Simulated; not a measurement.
# ScC8: one candidate of a structure search

Where does this trial cell of ScC8 go when cell and atoms are let free?

Program: an electronic-structure code. Level of theory: DFT PBE, scalar-relativistic, plane waves, PAW. These are calculated values, not measurements.

**1. The structure to begin with**

The structure is cubic, space group Im-3m (No. 229). The conventional cell has a = 5.812 Å, b = 5.812 Å, c = 5.812 Å, α = 90.00°, β = 90.00°, γ = 90.00°. Around Sc (site symmetry m-3m) lie 8 C at 1.89 Å. Around C (site symmetry 3m) lie 1 C at 1.25 Å.

Coordinates:

```cif
data_structure
_symmetry_space_group_name_H-M 'Im-3m'
_symmetry_Int_Tables_number 229
_cell_length_a 5.8121
_cell_length_b 5.8121
_cell_length_c 5.8121
_cell_angle_alpha 90.000
_cell_angle_beta 90.000
_cell_angle_gamma 90.000
_cell_volume 196.34
loop_
_atom_site_label
_atom_site_type_symbol
_atom_site_symmetry_multiplicity
_atom_site_Wyckoff_symbol
_atom_site_fract_x
_atom_site_fract_y
_atom_site_fract_z
_atom_site_occupancy
Sc1 Sc 2 a 0.00000 0.00000 0.00000 1
C1 C 16 f 0.31194 0.31194 0.31194 1
```

A structure generator made this guess: random cell by space group and Wyckoff sites (Im-3m, No. 229). Lengths come from tabulated atomic sizes and are only a guess.

**2. The guess as it stands, on a coarse mesh**

Input file input.yaml:

```yaml
crystal:
  lattice:
    - [-2.90606953, 2.90606953, 2.90606953]
    - [2.90606953, -2.90606953, 2.90606953]
    - [2.90606953, 2.90606953, -2.90606953]
  atoms:
    - { symbol: Sc, position: [0.0, 0.0, 0.0] }
    - { symbol: C, position: [0.62389, 0.62389, 0.62389] }
    - { symbol: C, position: [0.0, 0.0, 0.37611] }
    - { symbol: C, position: [0.0, 0.37611, 0.0] }
    - { symbol: C, position: [0.37611, 0.0, 0.0] }
    - { symbol: C, position: [0.0, 0.0, 0.62389] }
    - { symbol: C, position: [0.37611, 0.37611, 0.37611] }
    - { symbol: C, position: [0.0, 0.62389, 0.0] }
    - { symbol: C, position: [0.62389, 0.0, 0.0] }
basis:
  ecutwfc: 420
kpoints:
  mp_grid: { grid: [4, 4, 4] }
hamiltonian:
  xc: pbe
scf:
  occupations: { method: gaussian, width: 0.1 }
  lower_state_search: "off"
output:
  forces: true
  stress: true
  eigenvalues: true
```

The run is started by

```
dft run input.yaml --threads 1 --pin off --max-ram 2048MiB --backend cpu --events-out ev --progress --plain --runs-dir out
```

Standard output, cut to the lines that bear on the results:

```text
Warning: RAYON_NUM_THREADS=1 ignored (pool sized by the plan → 1); use --threads N
[...]
Pseudopotentials: kind: paw
Pseudopotential: Sc, paw, valence charge 11, recommended cutoff 420 eV (normal), Sc.paw
Pseudopotential: C, paw, valence charge 4, recommended cutoff 420 eV (normal), C.paw
Functional definition: PBE
[...]
Crystal: 9 atoms, lattice volume = 98.170 Å³
Basis set: ecut = 420 eV, 1961 PW (Γ), exchange–correlation on 72×72×72 points (8 copies of the dense FFT grid, shifted against one another)
Bands: 31, of which v1, the nominal top of the filled ones, is band 22 counted from 1 (21 counted from 0)
Symmetry: 48 space group operations
Space group: Im-3m (ITA 229), of the structure as read, at distance tolerance 4.6e-5 Å
k-points: 8 of 64
[...]
SCF iter   1: F=—  HF=-4119.197182 eV  |F-HF|=—  |Δ(HF+E_count)|=         —  Δρ=1.46e-2  dr2=3.71e-1  ethr=1.77e-3  ⟨swp⟩=5.5  Hψ=1067  notcnv=0  defer=6
[...]
SCF iter   6: F=-4119.107926 eV  HF=-4119.107926 eV  |F-HF|=3.30e-8  |Δ(HF+E_count)|=   1.46e-6  Δρ=9.71e-6  dr2=8.61e-8  ethr=2.33e-10  ⟨swp⟩=9.2  Hψ=1163  notcnv=0
[...]
SCF converged after 6 iterations
Free energy (F): -4119.107926 eV
[...]
E sigma→0 (E₀):  -4119.088139 eV
Entropy (-TS):   -0.039575 eV (-4.397 meV/atom)
Fermi energy:    5.528328 eV
[...]
--- Forces (eV/Å), atoms counted from 1 ---
  atom   1  Sc    -0.00000000    -0.00000000    -0.00000000
  atom   2  C     -0.14195765    -0.14195765    -0.14195765
  atom   3  C      0.14195765     0.14195765    -0.14195765
  atom   4  C      0.14195765    -0.14195765     0.14195765
  atom   5  C     -0.14195765     0.14195765     0.14195765
  atom   6  C     -0.14195765    -0.14195765     0.14195765
  atom   7  C      0.14195765     0.14195765     0.14195765
  atom   8  C     -0.14195765     0.14195765    -0.14195765
[...]
--- Stress (GPa, compression-positive) ---
       50.053621      -0.000000       0.000000
        0.000000      50.053621      -0.000000
       -0.000000       0.000000      50.053621
  P = ⅓ Tr σ = 50.0536 GPa (500.536 kbar)
--- Band table (eV; the first three rows and the last of 8) ---
[...]
```

Run time: 1.9 s. Hardware: 1 thread of Arm Neoverse V1, shared host; peak memory 0.33 GiB.

The probe gives pressure 50.1 GPa, largest force 0.25 eV/Å, gap on this mesh none (metal). A guess like this is first relaxed loosely on the coarse mesh.

**3. Coarse relaxation**

input.yaml: that of step 2 with these lines changed.

```diff
@@ -28 +28,6 @@
   eigenvalues: true
+relax:
+  adjacent_minimum: "off"
+  f_tol: 0.04
+  max_steps: 70
+  cell: { stress_tol: 0.4 }
```

The run is started by

```
dft run input.yaml --threads 1 --pin off --max-ram 2048MiB --backend cpu --events-out ev --progress --plain --runs-dir out
```

Standard output:

```text
Warning: RAYON_NUM_THREADS=1 ignored (pool sized by the plan → 1); use --threads N
Engine: dft, aarch64-unknown-linux-gnu
[... 4 set-up lines as earlier in the session ...]
  parameter kappa = 0.804
  parameter beta = 0.06672455060314922
  exchange = pbe_x(kappa = kappa, mu = beta*pi^2/3)
  correlation = pbe_c(beta = beta)
Crystal: 9 atoms, lattice volume = 98.170 Å³
Basis set: ecut = 420 eV, 1961 PW (Γ), exchange–correlation on 72×72×72 points (8 copies of the dense FFT grid, shifted against one another)
Bands: 31, of which v1, the nominal top of the filled ones, is band 22 counted from 1 (21 counted from 0)
[... 2 set-up lines as earlier in the session ...]
k-points: 8 of 64
Non-local potential: Sc, projectors of the file, l = 0: 3, l = 1: 2, l = 2: 3, l = 3: 1
Non-local potential: C, projectors of the file, l = 0: 2, l = 1: 2, l = 2: 1
PAW form: soft (Blöchl's): semilocal exchange-correlation on the pseudo side does not see the compensation charge
PAW one-centre angular grid: Sc, 590 points (default); XC on 64 Gauss nodes
PAW one-centre angular grid: C, 110 points (default); XC on 64 Gauss nodes
Initial density: superposition of atomic densities (neutral atoms: chi_scale 0, normalization atom), corrected by the library's trained network
Initial wavefunctions: pseudopotential atomic-orbital guess
Functional: x = pbe(κ = 0.804, μ = 0.2195149727645171), c = pbe(β = 0.06672455060314922)
SCF iter   1: F=—  HF=-4119.197172 eV  |F-HF|=—  |Δ(HF+E_count)|=         —  Δρ=1.46e-2  dr2=3.71e-1  ethr=1.77e-3  ⟨swp⟩=5.5  Hψ=1067  notcnv=0  defer=6
preconditioner: auto → LDOS  [metal: Δε(μ)=0.040 eV  Ē_g=10.403 eV  σ=0.100 eV  W_gap=0.22  n_scr=18 (ndim 8)  ℏωp=22.2 eV  f_vac=0.111  D(μ)=7.33/eV (n_scr^D=78)  β→1.0]
SCF iter   2: F=—  HF=-4119.098740 eV  |F-HF|=—  |Δ(HF+E_count)|=   9.84e-2  Δρ=4.93e-3  dr2=1.19e-2  ethr=8.63e-4  ⟨swp⟩=2.0  Hψ=461  notcnv=0  defer=21
SCF iter   3: F=—  HF=-4119.108293 eV  |F-HF|=—  |Δ(HF+E_count)|=   9.55e-3  Δρ=1.11e-3  dr2=1.72e-3  ethr=2.77e-5  ⟨swp⟩=2.0  Hψ=430  notcnv=0  defer=21
SCF iter   4: F=—  HF=-4119.107944 eV  |F-HF|=—  |Δ(HF+E_count)|=   3.50e-4  Δρ=3.16e-4  dr2=7.19e-5  ethr=3.99e-6  ⟨swp⟩=2.0  Hψ=337  notcnv=0  defer=21
SCF iter   5: F=—  HF=-4119.107925 eV  |F-HF|=—  |Δ(HF+E_count)|=   1.91e-5  Δρ=4.80e-5  dr2=1.75e-6  ethr=1.67e-7  ⟨swp⟩=2.0  Hψ=395  notcnv=0  defer=21
SCF iter   6: F=-4119.107926 eV  HF=-4119.107926 eV  |F-HF|=3.28e-8  |Δ(HF+E_count)|=   1.45e-6  Δρ=9.72e-6  dr2=8.62e-8  ethr=2.33e-10  ⟨swp⟩=11.0  Hψ=1229  notcnv=0
SCF 1 converged in 6 iterations: F = -4119.107926 eV  dr2 = 8.62e-8
relax step   1: F+E_penalty+E_count = -4119.10792612 eV  Δ(F+E_penalty+E_count) = +0.000e0 eV  max|allowed force component| = 1.420e-1 eV/Å  Δτ_max = 0.0000 Å  P = +50.054 GPa  Ω = 98.170 Å³  (6 SCF iters, dr2 threshold 1.00e-7 eV, accepted)
Crystal: 9 atoms, lattice volume = 113.238 Å³
Basis set: ecut = 420 eV, 2171 PW (Γ), exchange–correlation on 72×72×72 points (8 copies of the dense FFT grid, shifted against one another)
Initial density: handed on by an earlier stage of this run
Initial wavefunctions: those handed on with the density
iter 1 solved again at ethr=3.07e-3 eV; its pass at ethr=3.10e-3 eV (dr2=1.32e0 eV) is discarded
SCF iter   1: F=—  HF=-4122.826888 eV  |F-HF|=—  |Δ(HF+E_count)|=         —  Δρ=2.64e-2  dr2=1.36e0  ethr=3.07e-3  ⟨swp⟩=1.4  Hψ=1324  notcnv=0
preconditioner: auto → LDOS  [metal: Δε(μ)=0.027 eV  Ē_g=12.363 eV  σ=0.100 eV  W_gap=0.15  n_scr=18 (ndim 8)  ℏωp=22.3 eV  f_vac=0.168  D(μ)=9.79/eV (n_scr^D=134)  β→1.0]
SCF iter   2: F=—  HF=-4122.298888 eV  |F-HF|=—  |Δ(HF+E_count)|=   5.28e-1  Δρ=9.13e-3  dr2=1.13e-1  ethr=3.07e-3  ⟨swp⟩=2.1  Hψ=494  notcnv=0  defer=1
SCF iter   3: F=—  HF=-4122.318136 eV  |F-HF|=—  |Δ(HF+E_count)|=   1.92e-2  Δρ=3.42e-3  dr2=1.41e-2  ethr=2.62e-4  ⟨swp⟩=2.2  Hψ=459  notcnv=0  defer=11
SCF iter   4: F=—  HF=-4122.316026 eV  |F-HF|=—  |Δ(HF+E_count)|=   2.11e-3  Δρ=1.09e-3  dr2=1.09e-3  ethr=3.29e-5  ⟨swp⟩=2.0  Hψ=444  notcnv=0  defer=12
SCF iter   5: F=—  HF=-4122.315651 eV  |F-HF|=—  |Δ(HF+E_count)|=   3.75e-4  Δρ=1.71e-4  dr2=2.97e-5  ethr=2.54e-6  ⟨swp⟩=2.0  Hψ=397  notcnv=0  defer=12
SCF iter   6: F=—  HF=-4122.315679 eV  |F-HF|=—  |Δ(HF+E_count)|=   2.78e-5  Δρ=2.97e-5  dr2=9.10e-7  ethr=6.90e-8  ⟨swp⟩=2.0  Hψ=352  notcnv=0  defer=14
SCF iter   7: F=-4122.315679 eV  HF=-4122.315679 eV  |F-HF|=8.48e-9  |Δ(HF+E_count)|=   2.40e-7  Δρ=5.77e-6  dr2=2.36e-8  ethr=2.09e-9  ⟨swp⟩=12.5  Hψ=1243  notcnv=0
SCF 2 converged in 7 iterations: F = -4122.315679 eV  dr2 = 2.36e-8
relax step   2: F+E_penalty+E_count = -4122.31567935 eV  Δ(F+E_penalty+E_count) = -3.208e0 eV  max|allowed force component| = 9.067e-1 eV/Å  Δτ_max = 0.0104 Å  P = +20.087 GPa  Ω = 113.238 Å³  energy of the carried Pulay correction = -3.987e-2 eV  (7 SCF iters, dr2 threshold 9.00e-7 eV, accepted)
Crystal: 9 atoms, lattice volume = 128.932 Å³
Basis set: ecut = 420 eV, 2491 PW (Γ), exchange–correlation on 72×72×72 points (8 copies of the dense FFT grid, shifted against one another)
iter 1 solved again at ethr=2.82e-3 eV; its pass at ethr=3.10e-3 eV (dr2=1.21e0 eV) is discarded
SCF iter   1: F=—  HF=-4124.092016 eV  |F-HF|=—  |Δ(HF+E_count)|=         —  Δρ=2.01e-2  dr2=1.25e0  ethr=2.82e-3  ⟨swp⟩=1.4  Hψ=1316  notcnv=0
preconditioner: auto → LDOS  [metal: Δε(μ)=0.018 eV  Ē_g=9.358 eV  σ=0.100 eV  W_gap=0.10  n_scr=18 (ndim 8)  ℏωp=19.3 eV  f_vac=0.175  D(μ)=10.68/eV (n_scr^D=134)  β→1.0]
SCF iter   2: F=—  HF=-4123.686677 eV  |F-HF|=—  |Δ(HF+E_count)|=   4.05e-1  Δρ=8.43e-3  dr2=1.20e-1  ethr=2.82e-3  ⟨swp⟩=2.4  Hψ=479  notcnv=0  defer=1
SCF iter   3: F=—  HF=-4123.692986 eV  |F-HF|=—  |Δ(HF+E_count)|=   6.31e-3  Δρ=2.51e-3  dr2=1.35e-2  ethr=2.79e-4  ⟨swp⟩=2.4  Hψ=433  notcnv=0  defer=6
SCF iter   4: F=—  HF=-4123.690842 eV  |F-HF|=—  |Δ(HF+E_count)|=   2.14e-3  Δρ=6.20e-4  dr2=3.77e-4  ethr=3.15e-5  ⟨swp⟩=2.0  Hψ=432  notcnv=0  defer=6
SCF iter   5: F=—  HF=-4123.690693 eV  |F-HF|=—  |Δ(HF+E_count)|=   1.49e-4  Δρ=1.30e-4  dr2=1.51e-5  ethr=8.78e-7  ⟨swp⟩=2.0  Hψ=400  notcnv=0  defer=8
SCF iter   6: F=—  HF=-4123.690699 eV  |F-HF|=—  |Δ(HF+E_count)|=   6.13e-6  Δρ=3.23e-5  dr2=1.30e-6  ethr=2.09e-9  ⟨swp⟩=10.0  Hψ=1320  notcnv=0
SCF iter   7: F=-4123.690700 eV  HF=-4123.690700 eV  |F-HF|=3.17e-8  |Δ(HF+E_count)|=   6.72e-7  Δρ=7.02e-6  dr2=7.94e-8  ethr=2.09e-9  ⟨swp⟩=5.0  Hψ=947  notcnv=0
the search or the solves at the SCF's close seem to have found levels that the self-consistency loop had missed (the run counts 1). By its estimate they hold under 1e-12 electrons; where the run keeps them, the occupations were computed again with them
SCF 3 converged in 7 iterations: F = -4123.690700 eV  dr2 = 7.94e-8
relax step   3: F+E_penalty+E_count = -4123.69069964 eV  Δ(F+E_penalty+E_count) = -1.375e0 eV  max|allowed force component| = 5.632e-1 eV/Å  Δτ_max = 0.0238 Å  P = +4.890 GPa  Ω = 128.932 Å³  energy of the carried Pulay correction = -7.582e-2 eV  (7 SCF iters, dr2 threshold 9.00e-7 eV, accepted)
[... 11 lines left out ...]
relax step   4: F+E_penalty+E_count = -4123.84880776 eV  Δ(F+E_penalty+E_count) = -1.581e-1 eV  max|allowed force component| = 5.434e-1 eV/Å  Δτ_max = 0.0223 Å  P = +1.688 GPa  Ω = 137.522 Å³  energy of the carried Pulay correction = -9.350e-2 eV  (6 SCF iters, dr2 threshold 9.00e-7 eV, accepted)
[... 9 lines left out ...]
relax step   5: F+E_penalty+E_count = -4123.87430703 eV  Δ(F+E_penalty+E_count) = -2.550e-2 eV  max|allowed force component| = 6.823e-2 eV/Å  Δτ_max = 0.0055 Å  P = +0.530 GPa  Ω = 137.426 Å³  energy of the carried Pulay correction = -9.331e-2 eV  (5 SCF iters, dr2 threshold 9.00e-7 eV, accepted)
[... 9 lines left out ...]
relax step   6: F+E_penalty+E_count = -4123.87429641 eV  Δ(F+E_penalty+E_count) = +1.062e-5 eV  max|allowed force component| = 1.974e-3 eV/Å  Δτ_max = 0.0002 Å  P = +0.028 GPa  Ω = 137.976 Å³  energy of the carried Pulay correction = -9.440e-2 eV  (5 SCF iters, dr2 threshold 7.02e-7 eV, accepted)
[... 11 lines left out ...]
relax step   7: F+E_penalty+E_count = -4124.27223293 eV  Δ(F+E_penalty+E_count) = -3.979e-1 eV  max|allowed force component| = 4.886e-2 eV/Å  Δτ_max = 0.0000 Å  P = +2.648 GPa  Ω = 137.976 Å³  stress off target by 2.65e0 GPa  SCF on the basis re-selected at this cell (its energy is not comparable with the rows above)  (6 SCF iters)
[... 11 lines left out ...]
relax step   8: F+E_penalty+E_count = -4124.31195184 eV  Δ(F+E_penalty+E_count) = -3.972e-2 eV  max|allowed force component| = 1.226e-3 eV/Å  Δτ_max = 0.0053 Å  P = +0.623 GPa  Ω = 142.706 Å³  energy of the carried Pulay correction = -9.403e-3 eV  (5 SCF iters, dr2 threshold 9.00e-7 eV, accepted)
[... 10 lines left out ...]
relax step   9: F+E_penalty+E_count = -4124.31051402 eV  Δ(F+E_penalty+E_count) = +1.438e-3 eV  max|allowed force component| = 3.337e-3 eV/Å  Δτ_max = 0.0018 Å  P = -0.098 GPa  Ω = 144.558 Å³  energy of the carried Pulay correction = -1.375e-2 eV  (5 SCF iters, dr2 threshold 9.00e-7 eV, accepted)
iter 1 solved again at ethr=5.23e-8 eV; its pass at ethr=3.10e-3 eV (dr2=2.25e-5 eV) is discarded
SCF iter   1: F=—  HF=-4124.324233 eV  |F-HF|=—  |Δ(HF+E_count)|=         —  Δρ=1.99e-4  dr2=8.52e-6  ethr=5.23e-8  ⟨swp⟩=3.1  Hψ=1730  notcnv=0
preconditioner: auto → LDOS  [metal: Δε(μ)=0.016 eV  Ē_g=9.012 eV  σ=0.100 eV  W_gap=0.09  n_scr=18 (ndim 8)  ℏωp=18.3 eV  f_vac=0.161  D(μ)=11.78/eV (n_scr^D=140)  β→1.0]
SCF iter   2: F=—  HF=-4124.324283 eV  |F-HF|=—  |Δ(HF+E_count)|=   5.03e-5  Δρ=1.78e-5  dr2=2.28e-7  ethr=1.98e-8  ⟨swp⟩=2.0  Hψ=390  notcnv=0
SCF iter   3: F=—  HF=-4124.324283 eV  |F-HF|=—  |Δ(HF+E_count)|=   9.14e-7  Δρ=2.85e-6  dr2=5.72e-9  ethr=1.34e-11  ⟨swp⟩=6.0  Hψ=1176  notcnv=0
SCF iter   4: F=-4124.324283 eV  HF=-4124.324283 eV  |F-HF|=1.71e-9  |Δ(HF+E_count)|=   5.47e-9  Δρ=1.37e-6  dr2=2.35e-9  ethr=1.33e-11  ⟨swp⟩=3.0  Hψ=922  notcnv=0
SCF 10 converged in 4 iterations: F = -4124.324283 eV  dr2 = 2.35e-9
relax step  10: F+E_penalty+E_count = -4124.32428256 eV  Δ(F+E_penalty+E_count) = -1.377e-2 eV  max|allowed force component| = 1.211e-3 eV/Å  Δτ_max = 0.0000 Å  P = -0.104 GPa  Ω = 144.558 Å³  stress off target by 1.04e-1 GPa  SCF on the basis re-selected at this cell (its energy is not comparable with the rows above)  (4 SCF iters)
basis re-selected at this cell: Δ(F+E_penalty+E_count) = -1.377e-2 eV, ΔP = -0.006 GPa vs the last step (what re-selecting the basis moved, of the pressure what is left beyond the Pulay correction that the steps carried, after the strain that the cell walked since its last selection, with what the two solves' SCF thresholds leave and, on support functions, any second-order correction that the steps lacked; it is no measure of the basis error at this ecutwfc). This SCF's stress stands 1.04e-1 GPa from its target on what of the cell is left free (relax.cell.stress_tol is 4.00e-1 GPa) and its largest allowed force component is 1.21e-3 eV/Å (relax.f_tol is 4.00e-2 eV/Å): within both
SCF converged after 4 iterations
Free energy (F): -4124.324283 eV
Harris-Foulkes:  -4124.324283 eV  (|F-HF|=1.71e-9)
Internal energy: -4124.265384 eV  (E = F + TS)
E sigma→0 (E₀):  -4124.294833 eV
Entropy (-TS):   -0.058899 eV (-6.544 meV/atom)
Fermi energy:    1.208196 eV
--- Per-component energies (eV) ---
  E_band       = -368.972980
  E_kinetic    = 929.299725
  E_local      = -2718.247970  (includes V_loc(G=0)·N_el)
  E_nonlocal   = 305.333199
  E_hartree    = 928.653730
  E_xc         = -471.814738
  E_vxc        = -581.986003  (∫ρ·V_xc dr)
  E_paw        = -1742.941478  (= ΣΔE_a)
  E_vpaw       = -160.678012  (= ΣTr[D̂ρ^β])
  E_aug_tail   = 0.000059  (compensation charges beyond the density's cutoff)
  E_ewald      = -1354.547910
  E_smearing   = -0.058899  (= −TS)
  E_closure    = -0.000000  (closes the sum)
  Σ components = -4124.324283   (vs F -4124.324283, Δ=0.00e0)
--- Forces (eV/Å), atoms counted from 1 ---
  atom   1  Sc    -0.00000000     0.00000000     0.00000000
  atom   2  C      0.00121052     0.00121052     0.00121052
  atom   3  C     -0.00121052    -0.00121052     0.00121052
  atom   4  C     -0.00121052     0.00121052    -0.00121052
  atom   5  C      0.00121052    -0.00121052    -0.00121052
  atom   6  C      0.00121052     0.00121052    -0.00121052
  atom   7  C     -0.00121052    -0.00121052    -0.00121052
  atom   8  C      0.00121052    -0.00121052     0.00121052
  atom   9  C     -0.00121052     0.00121052     0.00121052
  max |Σ_I F_I| component: 1.11e-16 eV/Å
--- Stress (GPa, compression-positive) ---
       -0.104317      -0.000000       0.000000
        0.000000      -0.104317      -0.000000
        0.000000       0.000000      -0.104317
  P = ⅓ Tr σ = -0.1043 GPa (-1.043 kbar)
--- Band table (eV; the first three rows and the last of 8) ---
  k-point 0: bands = ["-45.5560", "-24.3343", "-24.3343", "-24.3343", "-12.2141", "-11.3505", "-11.3505", "-11.3505", "-3.8657", "-3.8657", "-3.8657", "-3.1216", "-1.2794", "-1.2794", "-1.2794", "-0.8863", "-0.8863", "-0.8863", "0.3238", "0.7982", "0.7982", "0.7982", "1.7950", "1.7950", "2.3538", "2.3538", "7.7750", "7.7750", "7.7750", "8.1838", "8.5736"]
  k-point 1: bands = ["-45.5560", "-24.3352", "-24.3347", "-24.3342", "-12.0788", "-11.4597", "-11.3596", "-11.3471", "-4.5603", "-3.7934", "-3.6208", "-2.4066", "-1.8187", "-1.6182", "-1.4240", "-1.2206", "-0.6443", "-0.4816", "-0.0406", "0.5803", "0.8756", "1.2542", "1.5594", "1.6989", "3.2602", "3.5604", "7.1219", "7.8230", "7.9151", "7.9495", "8.4002"]
  k-point 2: bands = ["-45.5560", "-24.3361", "-24.3351", "-24.3342", "-11.8096", "-11.7031", "-11.3686", "-11.3437", "-4.9453", "-3.7151", "-3.0325", "-2.7708", "-2.0713", "-1.7165", "-1.5006", "-0.9041", "-0.8511", "-0.6842", "-0.0189", "0.6047", "1.1342", "1.1880", "1.2168", "2.1176", "4.5957", "5.0030", "5.8448", "6.5351", "7.8922", "7.9903", "8.3226"]
  k-point 7: bands = ["-45.5560", "-24.3359", "-24.3359", "-24.3359", "-11.6802", "-11.6802", "-11.6802", "-10.9764", "-5.9168", "-3.3087", "-3.3087", "-3.3087", "-2.2678", "-2.2678", "-0.9652", "-0.9652", "-0.9652", "0.7911", "0.7911", "0.7911", "1.4199", "1.4199", "1.4199", "2.9140", "5.2723", "5.2723", "5.2723", "6.3917", "6.3917", "7.1941", "7.1941"]
--- Relaxed structure (8 steps of the walk, 8 accepted, 2 SCFs on fresh bases) ---
  F+E_penalty+E_count = -4124.32428256 eV   max|allowed force component| = 1.211e-3 eV/Å   (the final SCF, on the basis selected at the relaxed cell)
  cell:  # Å, volume = 144.5581 Å³
    - [-3.3061874357159815, 3.3061874357159815, 3.3061874357159815]
    - [3.3061874357159815, -3.3061874357159815, 3.3061874357159815]
    - [3.3061874357159815, 3.3061874357159815, -3.3061874357159815]
  atoms:
    - { symbol: Sc, position: [-3.979541113449796e-19, -3.9018157010777245e-19, -2.2436735704736407e-19] }
    - { symbol: C, position: [0.6124064324903183, 0.6124064324903183, 0.6124064324903183] }
    - { symbol: C, position: [0.0, 0.0, 0.38759356750968155] }
    - { symbol: C, position: [0.0, 0.38759356750968155, 0.0] }
    - { symbol: C, position: [0.38759356750968155, 0.0, 0.0] }
    - { symbol: C, position: [0.0, 0.0, 0.6124064324903183] }
    - { symbol: C, position: [0.38759356750968155, 0.38759356750968155, 0.38759356750968155] }
    - { symbol: C, position: [0.0, 0.6124064324903183, 0.0] }
    - { symbol: C, position: [0.6124064324903183, 0.0, 0.0] }
```

It took 25 s on 1 thread of Arm Neoverse V1, shared host; peak memory 0.39 GiB.

The steps of the relaxation:

```csv
step,E - E(step 1) (eV/cell),largest force component (eV/Å),pressure (GPa),volume (Å³)
1,0.0000,0.1420,50.05,98.17
2,-3.2078,0.9067,20.09,113.24
3,-4.5828,0.5632,4.89,128.93
4,-4.7409,0.5434,1.69,137.52
5,-4.7664,0.0682,0.53,137.43
6,-4.7664,0.0020,0.03,137.98
7,-5.1643,0.0489,2.65,137.98
8,-5.2040,0.0012,0.62,142.71
9,-5.2026,0.0033,-0.10,144.56
10,-5.2164,0.0012,-0.10,144.56
```

Step 1 is the start. Steps 7, 10 each repeat the geometry before them on a plane-wave basis chosen anew, so the energy can jump there without any move.

Lengths and angles in the start's conventional setting:

|  | before | after | change |
| --- | --- | --- | --- |
| a (Å) | 5.812 | 6.612 | +13.8 % |
| b (Å) | 5.812 | 6.612 | +13.8 % |
| c (Å) | 5.812 | 6.612 | +13.8 % |
| volume (Å³/atom) | 10.91 | 16.06 | +47.3 % |
| shortest distance (Å) | 1.247 | 1.287 | +3.2 % |
| space group (0.01 Å) | Im-3m | Im-3m | same |

Forces and stress were held to the start's 48 operations: a distortion of lower symmetry was not tested.

[end of part 1 of 2]
